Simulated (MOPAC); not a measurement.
# BSiH4SO (SMILES [SiH3]O[B]S) at MNDOD (COSMO water)

Wanted: molecular dynamics of BSiH4SO. 

The calculation is run with MOPAC 23.2.5.

5 further runs of the same task are left out: 3 that didn't finish, 2 set aside as unsound or not needed.

### Step 1. The structure to begin with

BSiH4SO has 8 atoms, charge 0, and is taken as a doublet. As SMILES, `[SiH3]O[B]S`. All atoms were displaced at random from a relaxed shape. The run starts from this shape.

Bond lengths: Si1–O2 1.568 Å, O2–B3 1.248 Å, B3–S4 1.641 Å, Si1–H5 1.522 Å, Si1–H6 1.509 Å, S4–H8 1.322 Å. Angles: Si1–O2–B3 128.0°, O2–B3–S4 120.8°, O2–Si1–H5 114.1°, O2–Si1–H6 111.0°, B3–S4–H8 104.5°, H5–Si1–H6 105.4°. A long bond or contact: Si1–H7 1.778 Å.

### Step 2. Molecular dynamics at MNDOD (COSMO water)

File input.mop:

```
mndod drc doublet eps=78.4 t-priority=1 uhf cycles=23 aux(precision=6) t=10m threads=1
md of BH4OSSi
[SiH3]O[B]S
Si    -0.718856 +1     1.139476 +1     0.154399 +1
O      0.427633 +1     0.189580 +1    -0.335908 +1
B      0.625479 +1    -1.002639 +1    -0.022951 +1
S      1.856553 +1    -1.855541 +1    -0.694658 +1
H     -0.648767 +1     2.547199 +1    -0.420253 +1
H     -0.672473 +1     1.314888 +1     1.652401 +1
H     -2.383145 +1     0.671533 +1    -0.261779 +1
H      1.771549 +1    -3.051925 +1    -0.138746 +1
```

Started as:

```console
$ mopac input.mop
```

input.out:

```text
MOPAC v23.2.5
MNDOD CALCULATION RESULTS

 *  MNDOD      - The MNDOD Hamiltonian to be used
 *  DOUBLET    - SPIN STATE DEFINED AS A DOUBLET
 *  UHF        - UNRESTRICTED HARTREE-FOCK CALCULATION
 *  EPS=78.4   - USE COSMO IMPLICIT SOLVATION MODEL
 *  DRC        - DYNAMIC REACTION COORDINATE CALCULATION
 *  THREADS=1  - MULTI-THREADING NOT USED
 *  CYCLES=    - DO A MAXIMUM OF 23 STEPS
 *  AUX        - OUTPUT AUXILIARY INFORMATION
 *  T-PRIOR    - TIME TAKES PRIORITY IN DRC
mndod drc doublet eps=78.4 t-priority=1 uhf cycles=23 aux(precision=6) t=10m threads=1
 md of BH4OSSi
 [SiH3]O[B]S
   ATOM   CHEMICAL          X               Y               Z
  NUMBER   SYMBOL      (ANGSTROMS)     (ANGSTROMS)     (ANGSTROMS)

     1      Si         -0.71885600  *   1.13947600  *   0.15439900  *
     2       O          0.42763300  *   0.18958000  *  -0.33590800  *
     3       B          0.62547900  *  -1.00263900  *  -0.02295100  *
     4       S          1.85655300  *  -1.85554100  *  -0.69465800  *
     5       H         -0.64876700  *   2.54719900  *  -0.42025300  *
     6       H         -0.67247300  *   1.31488800  *   1.65240100  *
     7       H         -2.38314500  *   0.67153300  *  -0.26177900  *
     8       H          1.77154900  *  -3.05192500  *  -0.13874600  *

          CARTESIAN COORDINATES

    NO.       ATOM           X           Y           Z

     1        Si         -0.7189      1.1395      0.1544
     2         O          0.4276      0.1896     -0.3359
     3         B          0.6255     -1.0026     -0.0230
     4         S          1.8566     -1.8555     -0.6947
     5         H         -0.6488      2.5472     -0.4203
     6         H         -0.6725      1.3149      1.6524
     7         H         -2.3831      0.6715     -0.2618
     8         H          1.7715     -3.0519     -0.1387

           Empirical Formula: H4 O Si B S  =     8 atoms

      MOLECULAR POINT GROUP   :   C1

 DOUBLET STATE CALCULATION

          UHF CALCULATION, NO. OF ALPHA ELECTRONS =   12
                           NO. OF BETA  ELECTRONS =   11

 TIME PRIORITY, INTERVAL = 1.00 FEMTOSECONDS

 FEMTOSECONDS  POINT  POTENTIAL + KINETIC  =   TOTAL     ERROR    REF%   MOVEMENT
     0.000       1   -21.76729    0.00000   -21.76729   0.00000     1   %  0.0000
     1.000       8   -25.14195    3.38338   -21.75856   0.00872     2   %  0.0439
     2.000       8   -34.71634   12.57552   -22.14081  -0.37352     3   %  0.1730
     3.000      20   -45.82590   24.06905   -21.75685   0.01045     4   %  0.3670
     4.000      28   -55.28679   33.52380   -21.76298   0.00434     5   %  0.6090
     5.000      38   -57.01639   35.25600   -21.76038   0.00697     6   %  0.8619
     6.000      48   -49.40369   27.64276   -21.76093   0.00644     7   %  1.0812
     7.000      58   -40.60876   18.83614   -21.77262  -0.00523     8   %  1.2222
     8.000      65   -42.94028   21.18241   -21.75787   0.00953     9   %  1.2596
     9.000      73   -54.79878   33.03887   -21.75992   0.00750    10   %  1.2081
    10.000      83   -62.88764   41.09735   -21.79029  -0.02285    11   %  1.1218
    11.000      91   -61.14418   39.36440   -21.77978  -0.01231    12   %  1.0677
    12.000      97   -53.33225   31.52174   -21.81050  -0.04300    13   %  1.0821
    13.000     102   -45.10584   23.32353   -21.78231  -0.01479    14   %  1.1502
    14.000     106   -40.15889   18.38020   -21.77869  -0.01116    15   %  1.2301
    15.000     109   -39.79279   18.04194   -21.75085   0.01669    16   %  1.2872
    16.000     112   -43.68513   21.92651   -21.75862   0.00894    17   %  1.3171
    17.000     117   -50.14409   28.39386   -21.75024   0.01734    18   %  1.3479
    18.000     122   -56.44619   34.68081   -21.76538   0.00222    19   %  1.4343
    19.000     128   -59.20508   37.44635   -21.75873   0.00890    20   %  1.5894
    20.000     137   -55.14246   33.38044   -21.76202   0.00563    21   %  1.7606
    21.000     147   -44.95265   23.18415   -21.76851  -0.00084    22   %  1.8916
    22.000     156   -37.89662   16.12326   -21.77336  -0.00568    23   %  1.9442

 *                    *
 * JOB ENDED NORMALLY *
 *                    *

 TOTAL JOB TIME:             1.30 SECONDS

 == MOPAC DONE ==
```

It took 1.6 s on 1 thread of Arm Neoverse N1, shared host.

Step by step:

```tsv
step	potential energy change (eV)
0	0.0000
1	-0.1463
2	-0.5615
3	-1.0433
4	-1.4535
5	-1.5285
6	-1.1984
7	-0.8170
8	-0.9181
9	-1.4324
10	-1.7831
11	-1.7075
12	-1.3688
13	-1.0121
14	-0.7975
15	-0.7817
16	-0.9504
17	-1.2305
18	-1.5038
19	-1.6235
20	-1.4473
21	-1.0054
22	-0.6994
```
